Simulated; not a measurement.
# K3Ce4S8: the cost of one run

Program: an electronic-structure code. Level of theory: DFT PBE, plane waves, PAW, scalar-relativistic, no spin polarisation. These are calculated values, not measurements.

## 1. The starting structure

The cell holds 15 atoms (Ce4K3S8): a = 8.984 Å, b = 8.984 Å, c = 8.984 Å, α = 57.49°, β = 57.49°, γ = 57.49°.

Coordinates:

```xyz
15
Lattice="-4.3206 -2.4945 7.4716 4.3206 -2.4945 7.4716 0.0000 4.9889 7.4716" Properties=species:S:1:pos:R:3 pbc="T T T"
K     0.0000    0.0000   11.2074
Ce    0.0000    0.0000    0.0000
S     0.0000    0.0000    5.9148
S     0.0000    0.0000   16.4999
K     0.0000    2.4945    3.7358
Ce    0.0000   -2.4945    7.4716
S     0.0000   -2.4945   13.3864
S     0.0000    2.4945    9.0283
K     2.1603   -1.2472    3.7358
Ce   -2.1603    1.2472    7.4716
S    -2.1603    1.2472   13.3864
S     2.1603   -1.2472    9.0283
Ce    2.1603    1.2472    7.4716
S     2.1603    1.2472   13.3864
S    -2.1603   -1.2472    9.0283
```

## 2. Run 1

150 steps of 8 fs under a Langevin thermostat at 1200 K.

The input, input.yaml:

```yaml
crystal:
  lattice:
    - [-4.320554, -2.494473, 7.471578]
    - [4.320554, -2.494473, 7.471578]
    - [0.0, 4.988946, 7.471578]
  atoms:
    - { symbol: K, position: [0.5, 0.5, 0.5] }
    - { symbol: Ce, position: [0.0, 0.0, 0.0] }
    - { symbol: S, position: [0.2638819, 0.2638819, 0.2638819] }
    - { symbol: S, position: [0.7361181, 0.7361181, 0.7361181] }
    - { symbol: K, position: [0.0, 0.0, 0.5] }
    - { symbol: Ce, position: [0.5, 0.5, 0.0] }
    - { symbol: S, position: [0.7638819, 0.7638819, 0.2638819] }
    - { symbol: S, position: [0.2361181, 0.2361181, 0.7361181] }
    - { symbol: K, position: [0.0, 0.5, 0.0] }
    - { symbol: Ce, position: [0.5, 0.0, 0.5] }
    - { symbol: S, position: [0.7638819, 0.2638819, 0.7638819] }
    - { symbol: S, position: [0.2361181, 0.7361181, 0.2361181] }
    - { symbol: Ce, position: [0.0, 0.5, 0.5] }
    - { symbol: S, position: [0.2638819, 0.7638819, 0.7638819] }
    - { symbol: S, position: [0.7361181, 0.2361181, 0.2361181] }
total_charge: -1
basis:
  ecutwfc: 420.0
kpoints:
  mp_grid: { grid: [1, 1, 1] }
hamiltonian:
  xc: pbe
scf:
  occupations: { method: fermi_dirac, width: 0.05 }
  lower_state_search: "off"
  max_iter: 71
md:
  timestep: 8
  n_steps: 150
  ensemble: nvt_langevin
  temperature: 1200.0
  initial_velocities: maxwell_boltzmann
  seed: 667333
  friction: 0.02
```

Run with:

```console
$ dft run input.yaml --threads 1 --pin off --max-ram 3072MiB --backend cpu --events-out ev --progress --plain --runs-dir out
```

**Question.** How long does this run take on 1 thread of Arm Neoverse V2, shared host, and how much memory does it need?

About 17 min, with a peak of 0.63 GiB.
